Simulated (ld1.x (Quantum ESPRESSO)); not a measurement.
# Rn: variants of one TM potential, part 2 of 2

Aim: generate and test one potential in full, then change one design choice at a time and see what happens to hardness, ghosts and transferability.

ld1.x (Quantum ESPRESSO) 7.5; first potential PBEsol, fully relativistic. Earlier steps stand in the parts before.

## (6) Variant: core [Xe] 4f14, valence charge 18; reference 5d10 6s2 6p6; waves now 6s (bound): rc 1.30 …

In full, the change is: core [Xe] 4f14, valence charge 18; reference 5d10 6s2 6p6; waves now 6s (bound): rc 1.30 bohr; 6p (bound): rc 2.00 bohr; 5d (bound): rc 1.75 bohr; 5f channel at -0.05 Ry: rc 1.80 bohr; local potential all-electron potential smoothed inside 1.15 bohr (lloc = -1); core correction a·sin(br)/r model core inside 0.65 bohr (was a·sin(br)/r model core inside 1.10 bohr).

Rn.in

```
 &input
   title='Rn', zed=86., rel=2, dft='PBESOL', iswitch=3,
   config='[Rn] 5f-2', rel_dist='average',
   nld=7, rlderiv=2.20, eminld=-5.0, emaxld=5.0, deld=0.02
 /
 &inputp
   pseudotype=2, tm=.true., lloc=-1, rcloc=1.15,
   nlcc=.true., rcore=0.65,
   file_pseudopw='Rn.UPF', file_wfcaegen='ae.wfc', file_wfcncgen='nc.wfc', file_beta='beta', file_chi='chi'
 /
4
6S  1  0   2.00   0.00  1.30  1.30  0.0
6P  2  1   6.00   0.00  2.00  2.00  0.0
5D  3  2  10.00   0.00  1.75  1.75  0.0
5F  4  3  -2.00  -0.05  1.80  1.80  0.0
 &test
   configts(1)='5d10 6s2 6p6'
 /
```

On the command line:

```bash
$ ld1.x < Rn.in > Rn.out
```

The output, Rn.out (without the banner and most projector matrices):

```text
     Program LD1 v.7.5
     [... all-electron run as in step 2 ...]


     --------------------- Generating NC pseudopotential ---------------------

      Generating local potential from pseudized AE potential:
      Matching radius rcloc =   1.1500

      Local pseudo, rcloc= 1.157 Estimated cut-off energy=    18.75 Ry

      Computing core charge for nlcc:

       r > 0.65 : true rho core
       r < 0.65 : rho core = a sin(br)/r    a=  69.30  b=   3.79

      Integrated core pseudo-charge :  20.68

     Fully relativistic calculation: |psi|^2

     Wfc 6S LC norm =  0.99983165 SC norm =  0.00016488 missing  0.00000347

     Wfc 6P LC norm =  0.99988442 SC norm =  0.00011504 missing  0.00000054

     Wfc 6P LC norm =  0.99991557 SC norm =  0.00007691 missing  0.00000752

     Wfc 5D LC norm =  0.99951816 SC norm =  0.00048178 missing  0.00000006

     Wfc 5D LC norm =  0.99954594 SC norm =  0.00045354 missing  0.00000052

      Wfc   6S  rcut= 1.311  Using Troullier-Martins method

      Wfc   6P  rcut= 2.005  Using Troullier-Martins method

      Wfc   6P  rcut= 2.005  Using Troullier-Martins method

      Wfc   5D  rcut= 1.769  Using Troullier-Martins method

      Wfc   5D  rcut= 1.769  Using Troullier-Martins method

      Wfc   5F  rcut= 1.814  Using Troullier-Martins method

      Wfc   5F  rcut= 1.814  Using Troullier-Martins method

     ------------------- End of pseudopotential generation -------------------

     [... all-electron run as in step 2 ...]


     Computing logarithmic derivative in   2.20212
     Computing logarithmic derivative in   2.20212
     Computing the partial wave expansion
     R is outside the sphere for l=    0 j= 0.50
     R is outside the sphere for l=    1 j= 0.50
     R is outside the sphere for l=    1 j= 1.50
     R is outside the sphere for l=    2 j= 1.50
     R is outside the sphere for l=    2 j= 2.50
     R is outside the sphere for l=    3 j= 2.50
     R is outside the sphere for l=    3 j= 3.50

     ---------------------- Testing the pseudopotential ----------------------

     Rn
     dirac relativistic calculation

     atomic number is 86.00   valence charge is 18.00
     dft =PBESOL   lsd =0 sic =0 latt =0  beta=0.20 tr2=1.0E-14
     mesh =1285 r(mesh) =  99.05277 xmin = -7.00 dx = 0.01250

     n l  j  nl             e AE (Ry)       e PS (Ry)    De AE-PS (Ry)
     3 2 1.5 5D   1( 4.00)       -3.56878       -3.56878        0.00000
     3 2 2.5 5D   1( 6.00)       -3.24354       -3.24354        0.00001
     1 0 0.5 6S   1( 2.00)       -1.60009       -1.60006       -0.00003
     2 1 0.5 6P   1( 2.00)       -0.76330       -0.76329       -0.00000
     2 1 1.5 6P   1( 4.00)       -0.50015       -0.50016        0.00000

     eps = 1.4E-15  iter = 10

     Etot =  -47230.501154 Ry,  -23615.250577 Ha, -642603.704752 eV
     Etotps =  -280.150966 Ry,    -140.075483 Ha,   -3811.648067 eV

     Ekin =     105.706013 Ry,      52.853007 Ha,    1438.203580 eV
     Encl =    -508.734632 Ry,    -254.367316 Ha,   -6921.687282 eV
     Ehrt =     184.307070 Ry,      92.153535 Ha,    2507.625428 eV
     Ecxc =     -88.719160 Ry,     -44.359580 Ha,   -1207.085660 eV
     (Ecc =     -59.511864 Ry,     -29.755932 Ha,    -809.700154 eV)
     Epseu=      27.289743 Ry,      13.644871 Ha,     371.295867 eV

     ---------------------- End of pseudopotential test ----------------------
```

It took 3 s on 1 thread, shared host. (Generation and the later configuration tests together.)

The new file went through the configuration test as well (its log is not shown).

Rn.test.in

```
 &input
   title='Rn', zed=86., rel=2, dft='PBESOL', iswitch=2,
   config='[Rn] 5f-2', rel_dist='average'
 /
 &test
   file_pseudo='Rn.UPF', nconf=8,
   configts(1)='5d10 6s2 6p6',
   configts(2)='5d10 6s2 6p5',
   configts(3)='5d10 6s2 6p4',
   configts(4)='5d10 6s2 6p3',
   configts(5)='5d10 6s2 6p5.5',
   configts(6)='5d10 6s1 6p6',
   configts(7)='5d10 6s2 6p2',
   configts(8)='5d9 6s2 6p6'
 /
```

1 test gave no usable energy difference (5d10 6s2 6p2).

Energies count from the reference configuration 5d10 6s2 6p6; the error is all-electron less pseudo. The frozen-core shift comes from a second all-electron run, not shown, with the core orbitals held at their reference shape; it is that run's ΔE less the relaxed one.

```csv
valence configuration,charge,ΔE all-electron (eV),error AE − PS (meV),frozen-core shift (meV)
5d10 6s2 6p5,+1,12.041,+3.2,+0.4
5d10 6s2 6p4,+2,32.743,+16,+1.3
5d10 6s2 6p3,+3,62.816,+41,+4.8
5d10 6s2 6p5.5,+0.5,4.990,+0.7,0.0
5d10 6s1 6p6,+1,26.615,-8.6,+2.0
5d9 6s2 6p6,+1,52.909,-123,+96
```

Compared with the first run, the loose cutoff goes from 140 Ry to 120 Ry, the largest error in the tests that it solved is -123 meV (5d9 6s2 6p6), a bound ghost remains (s, p3/2, p1/2) and the phase difference near zero goes from 0.07 to 0.02 rad.

## (7) Now with waves 6d channel at 0.05 Ry: rc 1.55 bohr

Rn.in

```
 &input
   title='Rn', zed=86., rel=2, dft='PBESOL', iswitch=3,
   config='[Rn] 6d-2', rel_dist='average',
   nld=5, rlderiv=2.20, eminld=-4.0, emaxld=5.0, deld=0.02
 /
 &inputp
   pseudotype=2, tm=.true., lloc=-1, rcloc=1.40,
   nlcc=.true., rcore=1.10,
   file_pseudopw='Rn.UPF', file_wfcaegen='ae.wfc', file_wfcncgen='nc.wfc', file_beta='beta', file_chi='chi'
 /
3
6S  1  0   2.00   0.00  1.25  1.25  0.0
6P  2  1   6.00   0.00  2.00  2.00  0.0
6D  3  2  -2.00   0.05  1.55  1.55  0.0
 &test
   configts(1)='6s2 6p6'
 /
```

On the command line:

```bash
$ ld1.x < Rn.in > Rn.out
```

The output, Rn.out (without the banner and most projector matrices):

```text
     Program LD1 v.7.5
     [... all-electron run as in step 2 ...]


     --------------------- Generating NC pseudopotential ---------------------

      Generating local potential from pseudized AE potential:
      Matching radius rcloc =   1.4000

      Local pseudo, rcloc= 1.413 Estimated cut-off energy=    12.63 Ry

      Computing core charge for nlcc:

       r > 1.10 : true rho core
       r < 1.10 : rho core = a sin(br)/r    a=  27.41  b=   2.30

      Integrated core pseudo-charge :  19.44

     Fully relativistic calculation: |psi|^2

     Wfc 6S LC norm =  0.99983165 SC norm =  0.00016488 missing  0.00000347

     Wfc 6P LC norm =  0.99988442 SC norm =  0.00011504 missing  0.00000054

     Wfc 6P LC norm =  0.99991557 SC norm =  0.00007691 missing  0.00000752

      Wfc   6S  rcut= 1.247  Using Troullier-Martins method

      Wfc   6P  rcut= 2.005  Using Troullier-Martins method

      Wfc   6P  rcut= 2.005  Using Troullier-Martins method

      Wfc   6D  rcut= 1.562  Using Troullier-Martins method

      Wfc   6D  rcut= 1.562  Using Troullier-Martins method

     ------------------- End of pseudopotential generation -------------------

     [... all-electron run as in step 2 ...]


     Computing logarithmic derivative in   2.20212
     Computing logarithmic derivative in   2.20212
     Computing the partial wave expansion
     R is outside the sphere for l=    0 j= 0.50
     R is outside the sphere for l=    1 j= 0.50
     R is outside the sphere for l=    1 j= 1.50
     R is outside the sphere for l=    2 j= 1.50
     R is outside the sphere for l=    2 j= 2.50

     ---------------------- Testing the pseudopotential ----------------------

     Rn
     dirac relativistic calculation

     atomic number is 86.00   valence charge is  8.00
     dft =PBESOL   lsd =0 sic =0 latt =0  beta=0.20 tr2=1.0E-14
     mesh =1285 r(mesh) =  99.05277 xmin = -7.00 dx = 0.01250

     n l  j  nl             e AE (Ry)       e PS (Ry)    De AE-PS (Ry)
     1 0 0.5 6S   1( 2.00)       -1.60009       -1.60004       -0.00005
     2 1 0.5 6P   1( 2.00)       -0.76330       -0.76329       -0.00000
     2 1 1.5 6P   1( 4.00)       -0.50015       -0.50016        0.00000

     eps = 5.8E-15  iter = 11

     Etot =  -47230.501154 Ry,  -23615.250577 Ha, -642603.704752 eV
     Etotps =   -67.939721 Ry,     -33.969860 Ha,    -924.366989 eV

     Ekin =       9.571242 Ry,       4.785621 Ha,     130.223381 eV
     Encl =     -66.051752 Ry,     -33.025876 Ha,    -898.679866 eV
     Ehrt =      24.880459 Ry,      12.440230 Ha,     338.515893 eV
     Ecxc =     -44.508171 Ry,     -22.254086 Ha,    -605.564522 eV
     (Ecc =     -37.470861 Ry,     -18.735431 Ha,    -509.817041 eV)
     Epseu=       8.168502 Ry,       4.084251 Ha,     111.138125 eV

     ---------------------- End of pseudopotential test ----------------------
```

It took 2.8 s on 1 thread, shared host. (Generation and the later configuration tests together.)

The test run was repeated on this file; only its results are given.

1 test gave no usable energy difference (6s2 6p2).

The tests as a table, with energies relative to 6s2 6p6. A star marks tests that logged a warning.

```csv
valence configuration,charge,ΔE all-electron (eV),error AE − PS (meV)
6s2 6p5,+1,12.041,-5.4
6s2 6p4,+2,32.743,-31
6s2 6p3 *,+3,62.816,-98
6s1 6p6,+1,26.615,-110
6s2 6p5.5,+0.5,4.990,-1.1
```

With this change the loose cutoff stays at 140 Ry, the largest error in the tests that it solved is -110 meV (6s1 6p6), a bound ghost remains (s, d3/2, d5/2, p3/2, p1/2) and the phase difference near zero goes from 0.07 to 3.09 rad.

## (8) Results

The summary covers parts 1 to 2.

Cutoffs, loose and tight: the cutoffs (Ry, on a coarse ladder) from which the occupation-weighted sum of valence levels, in a spherical-Bessel basis at the reference potential, stays within 10 and 1 mRy of its value at 400 Ry; empty and scattering waves don't count. The number of plane waves in a given cell goes as the cutoff to the power 3/2; it is given for the loose cutoff, relative to the first potential. Test errors are all-electron less pseudo; runs with another core, reference, functional or relativity have tests of their own. The phase difference is the largest within 1 Ry of zero, over the channels with partial waves. A dash means not determined. The table holds 5 more runs of the series, not printed above.

```csv
change,outcome,"cutoff, loose","cutoff, tight","plane waves, relative",bound ghosts,largest test error (meV),phase difference near zero (rad)
first potential,generated,140 Ry,260 Ry,1.00,"s, d3/2, d5/2, p3/2, p1/2",-110 (1 test unsolved),0.072
"core [Xe] 4f14, valence charge 18; reference 5d10 6s2 6p6; waves now 6s (bound): rc 1.30 bohr; 6p (bound): rc 2.00 bohr; 5d (bound): rc 1.75 bohr; 5f channel at -0.05 Ry: rc 1.80 bohr; local potential all-electron potential smoothed inside 1.15 bohr (lloc = -1); core correction a·sin(br)/r model core inside 0.65 bohr (was a·sin(br)/r model core inside 1.10 bohr)",generated,120 Ry,230 Ry,0.79,"s, p3/2, p1/2",-123 (1 test unsolved),0.020
waves 6d channel at 0.05 Ry: rc 1.55 bohr,generated,140 Ry,260 Ry,1.00,"s, d3/2, d5/2, p3/2, p1/2",-110 (1 test unsolved),3.087
"all radii scaled by 1.10 (s 1.38, p 2.20, d 1.72 bohr); local potential all-electron potential smoothed inside 1.54 bohr (lloc = -1)",generated,70 Ry,180 Ry,0.35,"d3/2, d5/2, s, p3/2",+17 (4 tests unsolved),2.004
scalar-relativistic,generated,140 Ry,260 Ry,1.00,"s, d, p",-118 (1 test unsolved),0.046
"type PAW; waves now 6s (bound): rcut 1.10, rcutus 1.25 bohr; 6s channel at -0.95 Ry: rcut 1.10, rcutus 1.25 bohr; 6p (bound): rcut 1.75, rcutus 2.00 bohr; 6p channel at 1 Ry: rcut 1.75, rcutus 2.00 bohr; 6d channel at 0.25 Ry: rcut 1.35, rcutus 1.55 bohr; 6d channel at 2.15 Ry: rcut 1.35, rcutus 1.55 bohr; local potential all-electron potential smoothed inside 1.30 bohr (lloc = -1); augmentation BESSEL, radius 0.85 bohr",failed: new_paw_hamiltonian: negative rho,–,–,–,–,–,–
local potential the d channel,failed: run_pseudo: Errors in PS-KS equation,–,–,–,–,–,–
core correction a·sin(br)/r model core inside 1.56 bohr (was a·sin(br)/r model core inside 1.10 bohr),generated,140 Ry,260 Ry,1.00,"s, d3/2, d5/2, p3/2, p1/2",-100 (1 test unsolved),0.072
```

The softest is the variant "all radii scaled by 1.10 (s 1.38, p 2.20, d 1.72 bohr); local potential …", at 70 Ry, though it has a bound ghost; the highest cutoff read, 140 Ry, costs 2.8 times the plane waves. 6 of the 6 potentials written have a bound ghost. 2 of the changes stop the generator.

The first potential by itself. A bound ghost (s, d3/2, d5/2, p3/2, p1/2) makes it unfit for use: electrons can fall into a state that the atom doesn't have. The worst unpolarised test, 6s1 6p6, is off by 110 meV on 26.6 eV; by total energies transferability rates as poor. Of the tests 1 gave no usable energy difference, which is a warning in itself.
